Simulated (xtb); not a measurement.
**GFN2-xTB run of Si2P2H7Cl (SMILES P[SiH2]P[SiH2]Cl)**

We compute the energy of Si2P2H7Cl. 

The calculation is run with xtb 6.7.1 later snapshot.

1 further run of the same task is left out (set aside as unsound or not needed).

## (1) Starting point

Si2P2H7Cl has 12 atoms, charge 0, and is taken as a singlet. As SMILES, `P[SiH2]P[SiH2]Cl`. The shape is that of a GFN2-xTB optimisation. This is one conformer, not always the lowest.

Bond lengths: P1–Si2 2.240 Å, Si2–P3 2.246 Å, P3–Si4 2.235 Å, Si4–Cl5 2.014 Å, P1–H6 1.383 Å, P1–H7 1.383 Å, Si2–H8 1.474 Å, Si2–H9 1.466 Å, P3–H10 1.379 Å, Si4–H11 1.465 Å, Si4–H12 1.461 Å. Some angles: P1–Si2–P3 108.0°, Si2–P3–Si4 102.7°, P3–Si4–Cl5 107.7°, P1–Si2–H8 114.6°, P1–Si2–H9 107.6°, P3–Si2–H8 112.5°, P3–Si2–H9 106.1°, Si2–P1–H6 96.1°, Si2–P1–H7 94.5°, Si2–P3–H10 94.8°.

## (2) The energy at GFN2-xTB

Input file xtb.inp:

```
$scc
   guess=gasteiger
$end
```

Input file coord:

```
$coord
     -3.200100013964     -0.785256793827      3.589874924429  p
      0.046959694197     -2.381697423911      1.392671462065  si
      2.916697787054      0.699708892165      0.866326044573  p
      1.466446369971      2.748039730431     -2.529681876730  si
     -1.585215656904      4.753417093884     -1.456752074952  cl
     -4.098116765647      0.756967593741      1.680854696071  h
     -4.840155523004     -2.723170934631      2.971688817280  h
     -0.665523746571     -3.594901595921     -1.011457010945  h
      1.263055147177     -4.304871700942      2.974523406467  h
      4.581149660363     -0.781609622406     -0.485168285236  h
      0.680282507604      1.120739872732     -4.626238525696  h
      3.434501642462      4.492672683208     -3.366622680066  h
$end
```

Launch:

```
$ xtb coord --chrg 0 --sp --gfn 2 --input xtb.inp -P 1 > out.txt 2> xtb.err
```

What it wrote:

```text
* xtb version 6.7.1
   ID    Z sym.   atoms
    1   15 p      1, 3
    2   14 si     2, 4
    3   17 cl     5
    4    1 h      6-12

           -------------------------------------------------
          |                Calculation Setup                |
           -------------------------------------------------

          program call               : xtb coord --chrg 0 --sp --gfn 2 --input xtb.inp -P 1
          coordinate file            : coord
          omp threads                :                     1

using GFN CN
 sum q : -0.6661338D-15
 point charge moment (au)
     X       Y       Z
   0.2857  -0.2915  -0.2130  total (Debye):    1.170

           -------------------------------------------------
          |                 G F N 2 - x T B                 |
           -------------------------------------------------

      * Hamiltonian:
        H0-scaling (s, p, d)           1.850000    2.230000    2.230000
        zeta-weighting                 0.500000
      * Dispersion:
        s8                             2.700000
        a1                             0.520000
        a2                             5.000000
        s9                             5.000000
      * Repulsion:
        kExp                           1.500000    1.000000
        rExp                           1.000000
      * Coulomb:
        alpha                          2.000000
        third order                    shell-resolved
        anisotropic                    true
        a3                             3.000000
        a5                             4.000000
        cn-shift                       1.200000
        cn-exp                         4.000000
        max-rad                        5.000000

          ...................................................
          :                      SETUP                      :
          :.................................................:
          :  # basis functions                  57          :
          :  # atomic orbitals                  52          :
          :  # shells                           22          :
          :  # electrons                        32          :
          :  max. iterations                   250          :
          :  Hamiltonian                  GFN2-xTB          :
          :  restarted?                      false          :
          :  GBSA solvation                  false          :
          :  PC potential                    false          :
          :  electronic temp.          300.0000000     K    :
          :  accuracy                    1.0000000          :
          :  -> integral cutoff          0.2500000E+02      :
          :  -> integral neglect         0.1000000E-07      :
          :  -> SCF convergence          0.1000000E-05 Eh   :
          :  -> wf. convergence          0.1000000E-03 e    :
          :  Broyden damping             0.4000000          :
          :  net charge                          0          :
          :  unpaired electrons                  0          :
          ...................................................

 iter      E             dE          RMSdq      gap      omega  full diag
   1    -16.5737106 -0.165737E+02  0.837E+00    4.71       0.0  T
   2    -16.7380299 -0.164319E+00  0.315E+00    4.09       1.0  T
   3    -16.7509893 -0.129594E-01  0.260E+00    4.32       1.0  T
   4    -16.7560020 -0.501271E-02  0.866E-01    4.20       1.0  T
   5    -16.7563665 -0.364481E-03  0.739E-01    4.27       1.0  T
   6    -16.7569429 -0.576409E-03  0.306E-01    4.26       1.0  T
   7    -16.7569569 -0.140311E-04  0.164E-01    4.23       1.0  T
   8    -16.7570071 -0.501264E-04  0.707E-02    4.24       1.0  T
   9    -16.7570202 -0.131637E-04  0.320E-02    4.24       1.0  T
  10    -16.7570222 -0.193572E-05  0.223E-02    4.24       1.3  T
  11    -16.7570227 -0.497366E-06  0.138E-02    4.24       2.1  T
  12    -16.7570235 -0.828588E-06  0.605E-03    4.24       4.8  T
  13    -16.7570236 -0.152442E-06  0.297E-03    4.24       9.7  T
  14    -16.7570237 -0.359251E-07  0.115E-03    4.24      25.1  T
  15    -16.7570237 -0.195611E-08  0.941E-04    4.24      30.7  T
  16    -16.7570237 -0.259629E-08  0.547E-04    4.24      52.8  T

   *** convergence criteria satisfied after 16 iterations ***

         #    Occupation            Energy/Eh            Energy/eV
      -------------------------------------------------------------
         1        2.0000           -1.0689071             -29.0864
       ...           ...                  ...                  ...
        10        2.0000           -0.4610242             -12.5451
        11        2.0000           -0.4501792             -12.2500
        12        2.0000           -0.4414881             -12.0135
        13        2.0000           -0.4378004             -11.9132
        14        2.0000           -0.4112515             -11.1907
        15        2.0000           -0.3951766             -10.7533
        16        2.0000           -0.3853765             -10.4866 (HOMO)
        17                         -0.2295871              -6.2474 (LUMO)
        18                         -0.2272652              -6.1842
        19                         -0.2180062              -5.9323
        20                         -0.2113749              -5.7518
        21                         -0.2063241              -5.6144
       ...                                ...                  ...
        52                          1.2623031              34.3490
      -------------------------------------------------------------
                  HL-Gap            0.1557894 Eh            4.2392 eV
             Fermi-level           -0.3074818 Eh           -8.3670 eV

 SCC (total)                   0 d,  0 h,  0 min,  0.011 sec
 SCC setup                      ...        0 min,  0.000 sec (  0.560%)
 Dispersion                     ...        0 min,  0.000 sec (  0.258%)
 classical contributions        ...        0 min,  0.000 sec (  0.059%)
 integral evaluation            ...        0 min,  0.001 sec ( 13.103%)
 iterations                     ...        0 min,  0.007 sec ( 62.114%)
 molecular gradient             ...        0 min,  0.003 sec ( 23.295%)
 printout                       ...        0 min,  0.000 sec (  0.526%)

         :::::::::::::::::::::::::::::::::::::::::::::::::::::
         ::                     SUMMARY                     ::
         :::::::::::::::::::::::::::::::::::::::::::::::::::::
         :: total energy             -16.661452891879 Eh    ::
         :: gradient norm              0.000742266696 Eh/a0 ::
         :: HOMO-LUMO gap              4.239245395599 eV    ::
         ::.................................................::
         :: SCC energy               -16.756988097642 Eh    ::
         :: -> isotropic ES            0.035642297446 Eh    ::
         :: -> anisotropic ES         -0.002273710983 Eh    ::
         :: -> anisotropic XC          0.001951118191 Eh    ::
         :: -> dispersion             -0.012149326703 Eh    ::
         :: repulsion energy           0.095535205764 Eh    ::
         :: add. restraining           0.000000000000 Eh    ::
         :: total charge               0.000000000000 e     ::
         :::::::::::::::::::::::::::::::::::::::::::::::::::::

           -------------------------------------------------
          |                Property Printout                |
           -------------------------------------------------

    * Orbital Energies and Occupations

         #    Occupation            Energy/Eh            Energy/eV
      -------------------------------------------------------------
         1        2.0000           -1.0689071             -29.0864
       ...           ...                  ...                  ...
         4        2.0000           -0.6479107             -17.6305
         5        2.0000           -0.6119345             -16.6516
         6        2.0000           -0.4781061             -13.0099
         7        2.0000           -0.4751857             -12.9305
         8        2.0000           -0.4709723             -12.8158
         9        2.0000           -0.4637131             -12.6183
        10        2.0000           -0.4610242             -12.5451
        11        2.0000           -0.4501792             -12.2500
        12        2.0000           -0.4414881             -12.0135
        13        2.0000           -0.4378004             -11.9132
        14        2.0000           -0.4112515             -11.1907
        15        2.0000           -0.3951766             -10.7533
        16        2.0000           -0.3853765             -10.4866 (HOMO)
        17                         -0.2295871              -6.2474 (LUMO)
        18                         -0.2272652              -6.1842
        19                         -0.2180062              -5.9323
        20                         -0.2113749              -5.7518
        21                         -0.2063241              -5.6144
        22                         -0.1938274              -5.2743
        23                         -0.1843730              -5.0170
        24                         -0.1628836              -4.4323
        25                         -0.1405210              -3.8238
        26                         -0.1243751              -3.3844
        27                         -0.0923760              -2.5137
       ...                                ...                  ...
        52                          1.2623031              34.3490
      -------------------------------------------------------------
                  HL-Gap            0.1557894 Eh            4.2392 eV
             Fermi-level           -0.3074818 Eh           -8.3670 eV

     #   Z          covCN         q      C6AA      α(0)
     1  15          2.889    -0.229   170.941    23.493
     2  14          3.691     0.466    98.070    18.969
     3  15          2.845    -0.356   177.276    23.929
     4  14          3.573     0.492    98.750    19.113
     5  17          0.810    -0.240   106.636    15.797
     6   1          0.977     0.051     2.295     2.367
     7   1          0.977     0.024     2.667     2.552
     8   1          0.915    -0.050     4.085     3.161
     9   1          0.917    -0.060     4.342     3.259
    10   1          0.977     0.000     3.041     2.725
    11   1          0.918    -0.050     4.094     3.165
    12   1          0.919    -0.050     4.088     3.162

 Mol. C6AA /au·bohr⁶  :       4806.818527
 Mol. C8AA /au·bohr⁸  :     225239.883615
 Mol. α(0) /au        :        121.693349

Wiberg/Mayer (AO) data.
largest (>0.10) Wiberg bond orders for each atom

 ---------------------------------------------------------------------------
     #   Z sym  total        # sym  WBO       # sym  WBO       # sym  WBO
 ---------------------------------------------------------------------------
     1  15      3.085 --     7      0.980     2      0.976     6      0.968
     2  14      3.693 --     1      0.976     3      0.919     9      0.864
                             8      0.856
     3  15      3.153 --    10      0.980     4      0.963     2      0.919
     4  14      3.871 --     5      1.115     3      0.963    12      0.873
                            11      0.868
     5  17      1.225 --     4      1.115
     6   1      0.997 --     1      0.968
     7   1      0.999 --     1      0.980
     8   1      0.998 --     2      0.856
     9   1      0.996 --     2      0.864
    10   1      1.000 --     3      0.980
    11   1      0.997 --     4      0.868
    12   1      0.997 --     4      0.873
 ---------------------------------------------------------------------------

Topologies differ in total number of bonds
Writing topology from bond orders to xtbtopo.mol

molecular dipole:
                 x           y           z       tot (Debye)
 q only:        0.247      -0.835      -0.949
   full:        0.228      -0.768      -1.066       3.389
molecular quadrupole (traceless):
                xx          xy          yy          xz          yz          zz
 q only:       -2.450       2.983       0.890      -1.259      -2.109       1.560
  q+dip:       -0.912       3.835       0.907      -0.404      -0.792       0.005
   full:        0.642       3.087       1.296      -1.437      -2.223      -1.937

           -------------------------------------------------
          | TOTAL ENERGY              -16.661452891879 Eh   |
          | GRADIENT NORM               0.000742266696 Eh/α |
          | HOMO-LUMO GAP               4.239245395599 eV   |
           -------------------------------------------------

------------------------------------------------------------------------
------------------------------------------------------------------------
 total:
 * wall-time:     0 d,  0 h,  0 min,  0.018 sec
 *  cpu-time:     0 d,  0 h,  0 min,  0.018 sec
 * ratio c/w:     0.999 speedup
 SCF:
 * wall-time:     0 d,  0 h,  0 min,  0.011 sec
 *  cpu-time:     0 d,  0 h,  0 min,  0.011 sec
 * ratio c/w:     0.999 speedup
```

Standard error:

```text
normal termination of xtb
```

Wall time 0.029 s (1 thread of Arm Neoverse V2, shared host).

## (3) Results

Level: GFN2-xTB.

```
                      quantity          value
                  total energy   -16.66145 Eh
                 dipole moment         3.39 D
                   HOMO energy      -10.49 eV
                   LUMO energy       -6.25 eV
                 HOMO–LUMO gap        4.24 eV
             dispersion energy  -31.90 kJ/mol
mean polarisability (D4 model)    121.7 bohr³
```
